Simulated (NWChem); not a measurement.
|  | SMILES | formula | geometry optimised at |
|---|---|---|---|
| A | CC=C(F)F | C3H4F2 | B3LYP/6-31G* (spherical d) |
| B | C/C=N/B(F)F | C2H4BF2N | B3LYP/6-31G* (spherical d) |
| C | C=CC(F)F | C3H4F2 | B3LYP/6-31G* (spherical d) |
| D | F[C@@H]1C[C@H]1F | C3H4F2 | B3LYP/6-31G* (spherical d) |

**Question.** Rank by dipole moment, lowest first, as NWChem gives it at PBE0/def2-SVP. Flexible species stand in one conformer each, which need not be the lowest.

**Answer.** D (1.09 D), A (1.57 D), C (2.09 D), B (3.57 D)
